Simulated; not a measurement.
# Mn2Sb: a trial structure relaxed

Aim: relax Mn2Sb from this start, structure reported for this formula (P4/nmm, No. 129), and see where it ends.

Method: DFT r2SCAN, scalar-relativistic, plane waves, PAW.

1 further run of the same task is left out (it didn't finish).

### Step 1. The starting structure

Symmetry: P4/nmm, No. 129, tetragonal system. The conventional cell has a = 4.078 Å, b = 4.078 Å, c = 6.557 Å, α = 90.00°, β = 90.00°, γ = 90.00°. Mn (site symmetry -4m2) is surrounded by 4 Sb at 2.74 Å and 8 Mn at 2.79 to 2.88 Å. Mn (site symmetry 4mm) is surrounded by 4 Mn at 2.79 Å and 5 Sb at 2.83 to 2.88 Å. Sb (site symmetry 4mm) has 9 Mn at 2.74 to 2.88 Å as nearest neighbours.

Coordinates:

```cif
data_structure
_symmetry_space_group_name_H-M 'P4/nmm:1'
_symmetry_Int_Tables_number 129
_cell_length_a 4.0780
_cell_length_b 4.0780
_cell_length_c 6.5570
_cell_angle_alpha 90.000
_cell_angle_beta 90.000
_cell_angle_gamma 90.000
_cell_volume 109.04
loop_
_atom_site_label
_atom_site_type_symbol
_atom_site_symmetry_multiplicity
_atom_site_Wyckoff_symbol
_atom_site_fract_x
_atom_site_fract_y
_atom_site_fract_z
_atom_site_occupancy
Mn1 Mn 2 a 0.00000 0.00000 0.00000 1
Mn2 Mn 2 c 0.50000 0.00000 0.28970 1
Sb1 Sb 2 c 0.50000 0.00000 0.72070 1
```

(A quick probe on a coarse mesh, which set the mesh and smearing, is not shown.)

### Step 3. Coarse relaxation

input.yaml reads:

```yaml
crystal:
  lattice:
    - [4.078, 0.0, 0.0]
    - [0.0, 4.078, 0.0]
    - [0.0, 0.0, 6.557]
  atoms:
    - { symbol: Mn, position: [0.0, 0.0, 0.0], spin: 3.86 }
    - { symbol: Mn, position: [0.5, 0.5, 0.0], spin: 3.86 }
    - { symbol: Mn, position: [0.5, 0.0, 0.2897], spin: 4.43 }
    - { symbol: Mn, position: [0.0, 0.5, 0.7103], spin: 4.43 }
    - { symbol: Sb, position: [0.5, 0.0, 0.7207] }
    - { symbol: Sb, position: [0.0, 0.5, 0.2793] }
basis:
  ecutwfc: 500
kpoints:
  mp_grid: { grid: [4, 4, 4] }
hamiltonian:
  xc: r2scan
scf:
  occupations: { method: gaussian, width: 0.1 }
  lower_state_search: "off"
output:
  forces: true
  stress: true
  eigenvalues: true
  populations: true
magnetization:
  spin_polarized: true
relax:
  adjacent_minimum: "off"
  f_tol: 0.04
  max_steps: 70
  cell: { stress_tol: 0.4 }
```

On the command line:

```
dft run input.yaml --threads 4 --pin off --max-ram 10240MiB --backend cpu --events-out ev --progress --plain --runs-dir out
```

The session goes on with these runs: full relaxation.

What does the calculation give?

The runs gave:

Formation energies count from the elements, computed with the same settings in runs not shown here.

```
                          quantity                                                                      value
                              cell  a = 4.037 Å, b = 4.037 Å, c = 6.786 Å, α = 90.00°, β = 90.00°, γ = 90.00°
                       space group                                                           P4/nmm (No. 129)
                            volume                                                              18.43 Å³/atom
                   gap on the mesh                                                               none (metal)
formation energy from the elements                                                             -0.196 eV/atom
                    largest moment                                                                    3.99 μB
```

What this shows: The space group stayed P4/nmm, and from the first guess the volume went from 18.17 to 18.43 Å³/atom. With -0.20 eV/atom it lies under the elements, which doesn't yet make it stable against other compounds of them. The magnetic state reached may not be the lowest one. Spin-orbit coupling is left out for Sb.
